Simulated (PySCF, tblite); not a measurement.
**C₆H₉PSe: geometry, infrared bands and NMR shifts**

What infrared bands and NMR shifts should C₆H₉PSe (`C=CC1=C[P@@H](=[Se])CC1`) show?

Computed with tblite 0.8.0 and PySCF 2.14.0, with density-fitted response routines of our own, on a single molecule in the gas phase. Atoms are numbered from 0 throughout.

### 1 The molecule as given

17 atoms, charge 0, multiplicity 1; geometry from: force field or distance geometry start.

Bonds of the start (Å): C0–C1 1.32, C1–C2 1.47, C2–C3 1.32, C3–P4 1.80, P4–Se5 1.97, P4–C6 1.85, C6–C7 1.52, C7–C2 1.46, C0–H8 1.08, C0–H9 1.10, C1–H10 1.10, C3–H11 1.09, P4–H12 1.40, C6–H13 1.10, C6–H14 1.10, C7–H15 1.11, C7–H16 1.12.

### 2 Geometry optimisation with GFN2-xTB

The job: settings as JSON, then the geometry in Å.

```
{"job": {"kind": "relax", "xc": "GFN2-xTB", "basis": "xTB"}, "charge": 0, "multiplicity": 1}
C      1.673700    -0.581000     2.068700
C      0.741300    -1.164000     1.343600
C      0.101400    -0.519500     0.194000
C     -0.828000    -1.132600    -0.514200
P     -1.331300     0.026000    -1.791400
Se    -3.061100    -0.124900    -2.731400
C     -0.780600     1.501600    -0.822900
C      0.453200     0.832200    -0.246400
H      2.048100     0.418000     1.904800
H      2.110700    -1.109600     2.923100
H      0.465100    -2.186500     1.644700
H     -1.221400    -2.134000    -0.360800
H     -0.402700    -0.107300    -2.833400
H     -0.535400     2.347900    -1.479100
H     -1.517200     1.779200    -0.054600
H      0.939500     1.448300     0.539500
H      1.137700     0.718200    -1.128600
```

The run is started by

```bash
$ OMP_NUM_THREADS=1 python probes_run.py task.json out
```

This one command runs all jobs of the session in turn.

What it wrote:

```text
step      E/eV     max force
  0    -628.29330    3.427
  1    -628.51845    1.297
  2    -628.60007    1.193
  3    -628.69679    0.616
  4    -628.74102    0.621
  5    -628.75751    0.331
  6    -628.77069    0.311
  7    -628.78226    0.216
  8    -628.79105    0.230
  9    -628.79862    0.172
 10    -628.80477    0.223
 11    -628.80996    0.215
 12    -628.81519    0.186
 13    -628.82082    0.190
 14    -628.82702    0.198
 15    -628.83353    0.213
 16    -628.84016    0.269
 17    -628.84675    0.226
 18    -628.85298    0.180
 19    -628.85855    0.199
 20    -628.86356    0.167
 21    -628.86841    0.177
 22    -628.87341    0.201
 23    -628.87838    0.221
 24    -628.88292    0.175
 25    -628.88691    0.142
 26    -628.89064    0.143
 27    -628.89433    0.143
 28    -628.89746    0.114
 29    -628.89976    0.111
 30    -628.90190    0.117
 31    -628.90461    0.143
 32    -628.90802    0.172
 33    -628.91113    0.128
 34    -628.91297    0.106
 35    -628.91392    0.066
 36    -628.91449    0.086
 37    -628.91517    0.079
 38    -628.91584    0.055
 39    -628.91642    0.062
 40    -628.91682    0.063
 41    -628.91755    0.072
 42    -628.91817    0.051
 43    -628.91861    0.043
 44    -628.91884    0.035
 45    -628.91904    0.029
 46    -628.91923    0.025
 47    -628.91941    0.035
 48    -628.91960    0.037
 49    -628.91981    0.038
 50    -628.92003    0.039
 51    -628.92019    0.023
 52    -628.92029    0.025
 53    -628.92038    0.023
 54    -628.92049    0.028
 55    -628.92063    0.029
 56    -628.92075    0.027
 57    -628.92083    0.025
 58    -628.92090    0.019
 59    -628.92096    0.018
 60    -628.92101    0.021
 61    -628.92106    0.015
 62    -628.92112    0.019
 63    -628.92119    0.017
 64    -628.92127    0.026
 65    -628.92134    0.025
 66    -628.92141    0.022
 67    -628.92148    0.018
 68    -628.92154    0.019
 69    -628.92160    0.018
 70    -628.92164    0.013
 71    -628.92166    0.010
 72    -628.92168    0.009
```

Relaxation path: (not every step is listed)

| step | energy from step 0 (eV) | largest force (eV/Å) |
| --- | --- | --- |
| 0 | 0.0000 | 3.4269 |
| 1 | -0.2251 | 1.2970 |
| 2 | -0.3068 | 1.1925 |
| 3 | -0.4035 | 0.6164 |
| 4 | -0.4477 | 0.6213 |
| 5 | -0.4642 | 0.3314 |
| 6 | -0.4774 | 0.3108 |
| 7 | -0.4890 | 0.2159 |
| 8 | -0.4977 | 0.2296 |
| 13 | -0.5275 | 0.1901 |
| 18 | -0.5597 | 0.1797 |
| 23 | -0.5851 | 0.2208 |
| 28 | -0.6042 | 0.1138 |
| 33 | -0.6178 | 0.1282 |
| 38 | -0.6225 | 0.0547 |
| 43 | -0.6253 | 0.0432 |
| 48 | -0.6263 | 0.0374 |
| 53 | -0.6271 | 0.0233 |
| 58 | -0.6276 | 0.0189 |
| 63 | -0.6279 | 0.0175 |
| 67 | -0.6282 | 0.0179 |
| 68 | -0.6282 | 0.0189 |
| 69 | -0.6283 | 0.0184 |
| 70 | -0.6283 | 0.0126 |
| 71 | -0.6284 | 0.0105 |
| 72 | -0.6284 | 0.0085 |

Distances of close pairs at the start and the end, largest changes first:

| bond | before (Å) | after (Å) | change (Å) |
| --- | --- | --- | --- |
| P4–Se5 | 1.974 | 2.078 | +0.104 |
| C2–C7 | 1.465 | 1.508 | +0.043 |
| C7–H16 | 1.122 | 1.094 | -0.029 |
| C2–C3 | 1.320 | 1.343 | +0.024 |
| C7–H15 | 1.111 | 1.091 | -0.020 |
| C0–H9 | 1.096 | 1.076 | -0.020 |
| C1–H10 | 1.101 | 1.082 | -0.019 |
| C1–C2 | 1.465 | 1.448 | -0.017 |

The end geometry stands in the next job.

### 3 Vibrational analysis with GFN2-xTB

The job: settings as JSON, then the geometry in Å.

```
{"job": {"kind": "ir", "xc": "GFN2-xTB", "basis": "xTB"}, "charge": 0, "multiplicity": 1}
C      1.726706    -0.646298     2.096504
C      0.763632    -1.170647     1.343942
C      0.124370    -0.508259     0.226471
C     -0.719965    -1.135795    -0.608963
P     -1.396112    -0.034828    -1.857934
Se    -3.439720    -0.053283    -2.236383
C     -0.660398     1.451211    -1.052555
C      0.420993     0.933422    -0.100391
H      2.119955     0.342043     1.929843
H      2.164238    -1.200477     2.908439
H      0.412719    -2.174651     1.543941
H     -1.038511    -2.160782    -0.511679
H     -0.585689    -0.246469    -2.982781
H     -0.285444     2.171362    -1.780890
H     -1.475687     1.926463    -0.497626
H      0.456380     1.534357     0.809487
H      1.405535     0.984663    -0.573863
```

What it wrote:

```text
mode    cm-1     km/mol
  1      48.6      2.38
  2     101.0      1.89
  3     110.2      0.88
  4     150.9      0.67
  5     229.0      0.49
  6     238.2      1.67
  7     355.6      6.98
  8     395.9      0.12
  9     444.9      1.31
 10     554.5     12.66
 11     560.7     15.80
 12     648.2      3.03
 13     685.0     28.22
 14     729.9     17.63
 15     753.5     15.43
 16     802.0     45.35
 17     828.2    274.64
 18     835.9    154.89
 19     879.2     15.19
 20     897.8      9.48
 21     954.7     20.62
 22     989.8      3.19
 23    1007.2     19.16
 24    1049.9      7.33
 25    1095.3      5.59
 26    1105.8     10.07
 27    1158.4     23.83
 28    1230.4     13.74
 29    1244.7      0.40
 30    1291.6      6.54
 31    1320.1      9.46
 32    1406.9      0.02
 33    1424.5      3.97
 34    1466.5      4.58
 35    1595.5     33.97
 36    1655.5      0.60
 37    2162.2    254.74
 38    2937.6      2.84
 39    2952.9     19.65
 40    2977.4     10.10
 41    2987.8     16.12
 42    3063.0     19.54
 43    3093.6      4.57
 44    3113.7      9.40
 45    3140.1     30.77
```

Which atoms move in the most intense modes:

| cm⁻¹ | km/mol | atoms |
| --- | --- | --- |
| 685 | 28.2 | H12 37 %, H14 18 %, H13 16 %, P4 11 % |
| 802 | 45.4 | H12 36 %, H11 21 %, C3 21 % |
| 828 | 274.6 | C3 32 %, H12 24 %, P4 24 %, H11 15 % |
| 836 | 154.9 | H12 41 %, C3 14 % |
| 1158 | 23.8 | H15 31 %, H13 22 %, H16 18 %, C6 15 % |
| 1596 | 34.0 | C2 58 %, C3 37 % |
| 2162 | 254.7 | H12 97 % |
| 3140 | 30.8 | H9 57 %, H8 32 % |

### 4 NMR shieldings: PBE0/pcSseg-1

Same as in step 3 but for these lines:

```diff
@@ -1,2 +1,2 @@
-{"job": {"kind": "ir", "xc": "GFN2-xTB", "basis": "xTB"}, "charge": 0, "multiplicity": 1}
+{"job": {"kind": "nmr", "xc": "PBE0", "basis": "pcSseg-1"}, "charge": 0, "multiplicity": 1}
 C      1.726706    -0.646298     2.096504
```

With the program's defaults for keys left out, this is: GIAO PBE0/pcSseg-1 NMR shielding, non-relativistic, gas phase.

What it wrote:

```text
coarse grid: 67072 points
cycle   1  E = -2975.8928560900  dE =  2.481e-01  |g| = 7.283e-01  |ddm| = 4.129e+00
cycle   2  E = -2975.8853360134  dE =  7.520e-03  |g| = 5.023e-01  |ddm| = 1.570e+00
cycle   3  E = -2975.9362385866  dE = -5.090e-02  |g| = 2.418e-01  |ddm| = 1.214e+00
cycle   4  E = -2975.9522479051  dE = -1.601e-02  |g| = 6.362e-02  |ddm| = 4.398e-01
cycle   5  E = -2975.9530190268  dE = -7.711e-04  |g| = 2.607e-02  |ddm| = 9.553e-02
cycle   6  E = -2975.9531927203  dE = -1.737e-04  |g| = 4.652e-03  |ddm| = 2.845e-02
cycle   7  E = -2975.9531977506  dE = -5.030e-06  |g| = 1.753e-03  |ddm| = 9.051e-03
final grid: 140600 points
cycle   8  E = -2975.9531843981  dE =  1.156e-06  |g| = 2.777e-03  |ddm| = 8.144e-03
cycle   9  E = -2975.9531811353  dE =  3.263e-06  |g| = 4.499e-03  |ddm| = 1.079e-02
cycle  10  E = -2975.9531865844  dE = -5.449e-06  |g| = 2.568e-04  |ddm| = 6.340e-03
cycle  11  E = -2975.9531866003  dE = -1.589e-08  |g| = 7.328e-05  |ddm| = 3.622e-04
cycle  12  E = -2975.9531866016  dE = -1.280e-09  |g| = 1.425e-05  |ddm| = 8.774e-05
cycle  13  E = -2975.9531866016  dE = -6.003e-11  |g| = 2.949e-06  |ddm| = 2.978e-05
converged SCF energy = -2975.9531866016

GIAO shielding tensors (ppm)
atom      isotropic    diamagn.    paramagn.     s11        s22        s33       span
  0 C       58.995     255.933    -196.938    -49.557     57.213    169.329    218.886
  1 C       43.970     251.014    -207.044    -68.813     49.213    151.510    220.323
  2 C       24.630     262.412    -237.782    -79.737     15.429    138.198    217.935
  3 C       53.064     260.496    -207.433    -33.795     69.301    123.684    157.479
  4 P      298.446     962.320    -663.874    153.640    293.859    447.838    294.198
  5 Se    2171.389    2999.107    -827.717   2114.526   2130.614   2269.028    154.502
  6 C      148.169     254.528    -106.359    115.769    149.176    179.561     63.792
  7 C      154.211     248.450     -94.239    133.990    158.008    170.636     36.647
  8 H       26.055      32.784      -6.729     22.630     24.505     31.029      8.399
  9 H       25.941      27.886      -1.946     24.005     24.878     28.939      4.934
 10 H       24.761      31.340      -6.579     22.264     23.267     28.752      6.488
 11 H       25.883      33.329      -7.446     23.330     25.845     28.475      5.145
 12 H       23.390      26.582      -3.192     18.307     21.493     30.371     12.064
 13 H       29.010      29.399      -0.389     24.749     27.954     34.327      9.578
 14 H       29.618      30.628      -1.009     24.582     30.108     34.164      9.583
 15 H       28.846      32.473      -3.627     23.181     28.360     34.996     11.815
 16 H       29.128      31.668      -2.540     24.157     27.972     35.257     11.100
```

Run time: 1.8 min. Hardware: 1 thread, shared host.

Shifts follow as δ = σ(reference) − σ, with reference shieldings (ppm) from runs at the same level and on the same kind of geometry: 1H TMS 31.72, 13C TMS 186.9, 31P H3PO4 318.4, 77Se Me2Se 1758. The references are single molecules in the gas phase, so shifts against H2O, NH3, PH3, H3PO4 or CFCl3 are not on the usual liquid scales and can be off by tens of ppm.

| atoms | environment | σ (ppm) | δ (ppm) |
| --- | --- | --- | --- |
| C2 | fully substituted alkene carbon | 24.6 | 162.3 |
| C1 | alkene CH | 44.0 | 143.0 |
| C3 | alkene CH | 53.1 | 133.9 |
| C0 | terminal =CH2 carbon | 59.0 | 127.9 |
| C6 | sp3 CH2 bonded to P | 148.2 | 38.8 |
| C7 | allylic sp3 CH2 | 154.2 | 32.7 |
| H12 | hydrogen on a phosphorus bonded to 2 C, Se, in a 5-membered ring | 23.39 | 8.33 |
| H10 | hydrogen on an alkene CH | 24.76 | 6.96 |
| H11 | hydrogen on an alkene CH | 25.88 | 5.83 |
| H9 | hydrogen on a terminal =CH2 carbon | 25.94 | 5.78 |
| H8 | hydrogen on a terminal =CH2 carbon | 26.05 | 5.66 |
| H15 | hydrogen on an allylic sp3 CH2 | 28.85 | 2.87 |
| H13 | hydrogen on an sp3 CH2 bonded to P | 29.01 | 2.71 |
| H16 | hydrogen on an allylic sp3 CH2 | 29.13 | 2.59 |
| H14 | hydrogen on an sp3 CH2 bonded to P | 29.62 | 2.10 |
| P4 | phosphorus bonded to 2 C, Se, H, in a 5-membered ring | 298.4 | 19.9 |
| Se5 | selenium bonded to P | 2171 | -413 |

Charges from the same density, by scheme (e):

| atoms | Mulliken | IAO | Hirshfeld | ESP fit |
| --- | --- | --- | --- | --- |
| C0 | -0.12 | -0.30 | -0.08 | -0.22 |
| C1 | -0.11 | -0.14 | -0.04 | -0.43 |
| C2 | -0.26 | 0.04 | 0.02 | 0.36 |
| C3 | -0.29 | -0.42 | -0.10 | -0.33 |
| P4 | 0.57 | 0.89 | 0.29 | -0.04 |
| Se5 | -0.44 | -0.55 | -0.33 | -0.29 |
| C6 | -0.43 | -0.48 | -0.10 | -0.28 |
| C7 | -0.11 | -0.27 | -0.07 | -0.02 |

Mayer bond orders: C0–C1 1.92, C1–C2 1.11, C2–C3 1.74, C3–P4 0.90, P4–Se5 1.59, P4–C6 0.91, C6–C7 1.01, C7–C2 1.00.

Ring of atoms C2, C3, P4, C6, C7: NICS(0) -2.9, NICS(1) -3.4, NICS(1)zz -1.2 ppm (means of both faces).

### 5 Results

```
                                 quantity                                                     value
strongest single infrared mode (GFN2-xTB)                                      828 cm⁻¹, 275 km/mol
             zero-point energy (GFN2-xTB)                                             81.0 kcal/mol
   13C shifts against TMS (PBE0/pcSseg-1)                162.3, 143.0, 133.9, 127.9, 38.8, 32.7 ppm
    1H shifts against TMS (PBE0/pcSseg-1)  8.33, 6.96, 5.83, 5.78, 5.66, 2.87, 2.71, 2.59, 2.10 ppm
 31P shifts against H3PO4 (PBE0/pcSseg-1)                                                  19.9 ppm
77Se shifts against Me2Se (PBE0/pcSseg-1)                                                  -413 ppm
```

Over 72 steps the energy fell by 0.628 eV; of the close pairs, P4–Se5 changed most, 1.974 to 2.078 Å. All 45 modes are real, so the xTB geometry is a minimum. The strongest single mode, at 828 cm⁻¹, moves mainly C3, H12 and P4. Unscaled tight-binding wavenumbers are off by several per cent, some by more. Its intensities can rank the bands wrongly. At PBE0/pcSseg-1: Shielding is most anisotropic at P4 (span 294 ppm, paramagnetic term -664 ppm). Spin-orbit coupling is left out, which matters for shieldings and couplings at and beside the heavy atoms.
